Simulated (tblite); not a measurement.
# GFN2-xTB run of C3H4OS (SMILES O=CCC=S)

What is the electronic atomisation energy of C3H4OS at GFN2-xTB? 

Program for the calculation: tblite 0.8.0.

12 further runs of the same task are left out: 12 set aside as unsound or not needed.

**1. The structure to begin with**

C3H4OS: 9 atoms, total charge 0, spin state singlet. As SMILES, `O=CCC=S`. Geometry: optimised at GFN2-xTB. This is one conformer, not always the lowest.

Bond lengths: O1–C2 1.194 Å, C2–C3 1.514 Å, C3–C4 1.485 Å, C4–S5 1.612 Å, C2–H6 1.107 Å, C3–H7 1.098 Å, C3–H8 1.092 Å, C4–H9 1.086 Å. Some angles: O1–C2–C3 125.8°, C2–C3–C4 112.9°, C3–C4–S5 123.6°, O1–C2–H6 121.7°, C3–C2–H6 112.6°, C2–C3–H7 105.3°, C2–C3–H8 110.7°, C4–C3–H7 108.9°, C4–C3–H8 111.1°, C3–C4–H9 115.9°.

**2. The harmonic vibrations at GFN2-xTB**

File input.xyz:

```xyz
9

O      0.754417     0.413112     1.830453
C      1.096121     0.168603     0.712563
C      0.188931    -0.286588    -0.410488
C     -1.230908     0.093763    -0.197379
S     -2.165685     0.727986    -1.347278
H      2.154607     0.245887     0.398608
H      0.266216    -1.381715    -0.419399
H      0.553665     0.078789    -1.372418
H     -1.617364    -0.059847     0.805347
```

File script.py:

```python
"""GFN2-xTB harmonic vibrations"""
import json
import numpy as np
from tblite.interface import Calculator
from tblite.interface import symbols_to_numbers
from ase.data import atomic_masses

symbols = list(map(str, np.loadtxt("input.xyz", skiprows=2, usecols=0, dtype=str, ndmin=1)))
numbers = np.array(symbols_to_numbers(symbols))
positions = np.loadtxt("input.xyz", skiprows=2, usecols=(1, 2, 3), ndmin=2) / 0.52917721

tb = Calculator("GFN2-xTB", numbers, positions, charge=0, uhf=0)
tb.set("verbosity", 0)
tb.set("accuracy", 0.01)
sp = tb.singlepoint()
h = 0.005  # bohr
n = positions.size
H, D = np.zeros((n, n)), np.zeros((n, 3))
for a in range(n):
    g, d = [], []
    for sign in (1, -1):
        x = positions.ravel().copy()
        x[a] += sign * h
        tb.update(x.reshape(-1, 3))
        y = tb.singlepoint()
        g.append(y.get('gradient').ravel())
        d.append(y.get('dipole'))
    H[a], D[a] = (g[0] - g[1]) / (2 * h), (d[0] - d[1]) / (2 * h)
mass = np.repeat(atomic_masses[numbers], 3)
H = (H + H.T) / 2 / np.sqrt(np.outer(mass, mass))
# project out translations and rotations
com = positions - atomic_masses[numbers] @ positions / atomic_masses[numbers].sum()
T = [np.tile(v, len(numbers)) for v in np.eye(3)] + [np.cross(com, v).ravel() for v in np.eye(3)]
U, sv, _ = np.linalg.svd((np.array(T) * np.sqrt(mass)).T)
Q = U[:, (sv > 1e-3 * sv.max()).sum():]
w, V = np.linalg.eigh(Q.T @ H @ Q)
freq = np.sign(w) * np.sqrt(np.abs(w)) * 5140.487
inten = (((Q @ V).T / np.sqrt(mass)) @ D) ** 2
inten = inten.sum(axis=1) * 974.88
print(f"E = {sp.get('energy'):.8f} Eh, max gradient {np.abs(sp.get('gradient')).max():.2e} Eh/bohr")
print("mode   frequency/cm^-1   IR/(km/mol)")
for i, (v, s) in enumerate(zip(freq, inten), 1):
    print(f"{i:4d} {v:14.2f} {s:14.3f}")
zpe = freq[freq > 0].sum() / 2 / 219474.63
print(f"imaginary modes: {(freq < -10).sum()}, zero-point energy {zpe:.6f} Eh = {zpe * 27.211386:.4f} eV")
out = {k: np.asarray(sp.get(k)).tolist() for k in ("energy", "gradient", "charges", "dipole", "orbital-energies", "orbital-occupations")}
out.update(symbols=symbols, positions=(positions * 0.529177210903).tolist(), frequencies=freq.tolist(), intensities=inten.tolist(), zpe=zpe)
json.dump(out, open("results.json", "w"))
```

Started as:

```sh
python script.py
```

What it wrote:

```text
E = -15.70857976 Eh, max gradient 2.97e-05 Eh/bohr
mode   frequency/cm^-1   IR/(km/mol)
   1          57.98          8.244
   2          79.22          5.390
   3         201.33          6.493
   4         337.24          5.463
   5         593.46          8.720
   6         722.72         12.357
   7         747.47          8.211
   8         935.63          7.431
   9         938.12         20.538
  10        1035.55         24.876
  11        1088.25         53.105
  12        1160.09         45.104
  13        1220.31         17.995
  14        1330.14        149.196
  15        1368.38         10.689
  16        1396.84         23.785
  17        1795.87        344.314
  18        2770.11        121.154
  19        2903.67          0.248
  20        2989.15          1.337
  21        2999.61          9.187
imaginary modes: 0, zero-point energy 0.060761 Eh = 1.6534 eV
```

Run time: 0.65 s. Hardware: 1 thread of AMD EPYC (Zen 3), shared host.

**3. The C atom: a single-point energy at GFN2-xTB**

File molecule.xyz:

```xyz
1

C      0.000000     0.000000     0.000000
```

File calc.py:

```python
"""GFN2-xTB single point"""
import json
import numpy as np
from tblite.interface import Calculator
from tblite.interface import symbols_to_numbers

symbols = list(map(str, np.loadtxt("molecule.xyz", skiprows=2, usecols=0, dtype=str, ndmin=1)))
numbers = np.array(symbols_to_numbers(symbols))
positions = np.loadtxt("molecule.xyz", skiprows=2, usecols=(1, 2, 3), ndmin=2) / 0.52917721

tb = Calculator("GFN2-xTB", numbers, positions, charge=0, uhf=2)
tb.set("verbosity", 0)
tb.set("accuracy", 0.1)
tb.add("spin-polarization", 1.0)
sp = tb.singlepoint()

print(f"Total energy: {sp.get('energy') * 2625.4996:.8f} kJ/mol")
eps = np.atleast_2d(sp.get("orbital-energies")) * 27.211386
occ = np.atleast_2d(sp.get("orbital-occupations"))
filled = occ.sum(axis=0) if eps.shape[0] == 1 else occ[0]
homo = np.nonzero(filled > 0.5)[0].max()
print("  MO   occupation   energy/eV")
for i in range(max(0, homo - 4), min(eps.shape[1], homo + 5)):
    print(f"{i + 1:4d} {filled[i]:10.4f} {eps[0, i]:12.4f}")
mu = sp.get("dipole") * 2.541746
print(f"|mu|: {np.linalg.norm(mu):.4f} D, components " + " ".join(f"{c:.4f}" for c in mu))
q = sp.get("charges")
print("Charges:", " ".join(f"{s}{i + 1}={c:+.4f}" for i, (s, c) in enumerate(zip(symbols, q))))
out = {k: np.asarray(sp.get(k)).tolist() for k in ("energy", "gradient", "charges", "dipole", "orbital-energies", "orbital-occupations")}
out.update(symbols=symbols, positions=(positions * 0.529177210903).tolist())
json.dump(out, open("results.json", "w"))
```

Run the same way, it converges to -1.83865 Eh (log not shown).

**4. The H atom: a single-point energy at GFN2-xTB**

File job.py:

```python
import json
import numpy as np
from ase import Atoms
from tblite.ase import TBLite
from ase.units import Hartree
from ase.units import Debye

mol = Atoms(
    symbols=["H"],
    positions=[
        [0.000000, 0.000000, 0.000000],
    ],
)
start = mol.get_positions()

mol.calc = TBLite(
    method="GFN2-xTB",
    multiplicity=2,
    accuracy=0.1,
    spin_polarization=1.0,
    verbosity=0,
)
print(f"E: {mol.get_potential_energy() / Hartree:.6f} Eh")
print(f"Dipole: {np.linalg.norm(mol.get_dipole_moment()) / Debye:.4f} D")
print("Charges:", np.round(mol.get_charges(), 4))
json.dump(dict(energy=mol.get_potential_energy(), forces=mol.get_forces().tolist(), dipole=mol.get_dipole_moment().tolist(), charges=mol.get_charges().tolist(),
               symbols=mol.get_chemical_symbols(), start=start.tolist(), final=mol.positions.tolist()), open("results.json", "w"))
```

Run the same way, it converges to -0.42930 Eh (log not shown).

**5. The O atom: a single-point energy at GFN2-xTB**

File script.py:

```python
import json
import numpy as np
from ase import Atoms
from ase.units import Bohr
from tblite.ase import TBLite
from ase.units import kcal, mol as mol_
from ase.units import Debye

system = Atoms(["O"], positions=Bohr * np.array([
    [0.000000, 0.000000, 0.000000],
]))
start = system.get_positions()

system.calc = TBLite(
    method="GFN2-xTB",
    multiplicity=3,
    accuracy=0.1,
    spin_polarization=1.0,
)
print(f"Energy: {system.get_potential_energy() / (kcal / mol_):.6f} kcal/mol")
print(f"Dipole: {np.linalg.norm(system.get_dipole_moment()) / Debye:.4f} D")
for a, q in zip(system, system.get_charges()):
    print(f"{a.symbol}{a.index + 1} {q:+.4f}")
json.dump(dict(energy=system.get_potential_energy(), forces=system.get_forces().tolist(), dipole=system.get_dipole_moment().tolist(), charges=system.get_charges().tolist(),
               symbols=system.get_chemical_symbols(), start=start.tolist(), final=system.positions.tolist()), open("results.json", "w"))
```

Started as:

```sh
python script.py
```

What it wrote:

```text
------------------------------------------------------------
  cycle        total energy    energy error   density error
------------------------------------------------------------
      1     -3.823306951477  -3.8233070E+00   4.2640143E-01
      2     -3.823306951477   0.0000000E+00   2.5584086E-01
      3     -3.823306951477   0.0000000E+00   1.5348917E-05
      4     -3.823306951477   0.0000000E+00   4.7718789E-14
------------------------------------------------------------

 total:                                   0.001 sec
Energy: -2399.161334 kcal/mol
Dipole: 0.0000 D
O1 +0.0000
```

Wall time 0.37 s (1 thread of AMD EPYC (Zen 3), shared host).

**6. The S atom: the energy at GFN2-xTB**

File geom.xyz:

```xyz
1

S      0.000000     0.000000     0.000000
```

File job.py:

```python
import json
import numpy as np
from tblite.interface import Calculator
from tblite.interface import symbols_to_numbers

symbols = list(map(str, np.loadtxt("geom.xyz", skiprows=2, usecols=0, dtype=str, ndmin=1)))
numbers = np.array(symbols_to_numbers(symbols))
positions = np.loadtxt("geom.xyz", skiprows=2, usecols=(1, 2, 3), ndmin=2) / 0.529177210903

calculator = Calculator("GFN2-xTB", numbers, positions, charge=0, uhf=2)
calculator.set("verbosity", 0)
calculator.set("accuracy", 0.1)
calculator.add("spin-polarization", 1.0)
res = calculator.singlepoint()

print(f"Energy: {res.get('energy'):.8f} Eh")
eps = np.atleast_2d(res.get("orbital-energies")) * 27.211386
occ = np.atleast_2d(res.get("orbital-occupations"))
filled = occ.sum(axis=0) if eps.shape[0] == 1 else occ[0]
homo = np.nonzero(filled > 0.5)[0].max()
print(f"HOMO {eps[0, homo]:.4f} eV")
if homo + 1 < eps.shape[1]:
    print(f"LUMO {eps[0, homo + 1]:.4f} eV, gap {eps[0, homo + 1] - eps[0, homo]:.4f} eV")
mu = res.get("dipole") * 2.541746
print(f"|mu|: {np.linalg.norm(mu):.4f} D, components " + " ".join(f"{c:.4f}" for c in mu))
q = res.get("charges")
print("Charges:", " ".join(f"{s}{i + 1}={c:+.4f}" for i, (s, c) in enumerate(zip(symbols, q))))
out = {k: np.asarray(res.get(k)).tolist() for k in ("energy", "gradient", "charges", "dipole", "orbital-energies", "orbital-occupations")}
out.update(symbols=symbols, positions=(positions * 0.529177210903).tolist())
json.dump(out, open("results.json", "w"))
```

Run the same way, it converges to -3.17746 Eh (log not shown).

**7. What came out**

Level: GFN2-xTB.

| quantity | value |
| --- | --- |
| molecule: total energy | -15.70858 Eh |
| molecule: dipole moment | 3.17 D |
| molecule: HOMO energy | -10.13 eV |
| molecule: LUMO energy | -8.68 eV |
| molecule: HOMO–LUMO gap | 1.45 eV |
| molecule: largest force on an atom | 0.002 eV/Å |
| molecule: lowest harmonic wavenumber | 58 cm⁻¹ |
| molecule: highest harmonic wavenumber | 3000 cm⁻¹ |
| molecule: zero-point energy | 159.5 kJ/mol |
| C atom: total energy | -1.83865 Eh |
| C atom: dipole moment | 0.00 D |
| C atom: HOMO energy (as the program lists it) | -14.11 eV |
| C atom: largest force on an atom | 0.000 eV/Å |
| H atom: total energy | -0.42930 Eh |
| H atom: dipole moment | 0.00 D |
| H atom: largest force on an atom | 0.000 eV/Å |
| O atom: total energy | -3.82331 Eh |
| O atom: dipole moment | 0.00 D |
| O atom: largest force on an atom | 0.000 eV/Å |
| S atom: total energy | -3.17746 Eh |
| S atom: dipole moment | 0.00 D |
| S atom: HOMO energy (as the program lists it) | -12.22 eV |
| S atom: LUMO energy (as the program lists it) | -1.08 eV |
| S atom: largest force on an atom | 0.000 eV/Å |
| electronic atomisation energy | 40.129 eV |

Taking the molecule apart into free atoms costs 40.13 eV (925 kcal/mol), before zero-point energy and without spin-orbit coupling. Tight-binding and semi-empirical models aren't fitted to free atoms, so this value can be far from the true one. All 21 modes (molecule) are real, so the shape is a minimum at this level.
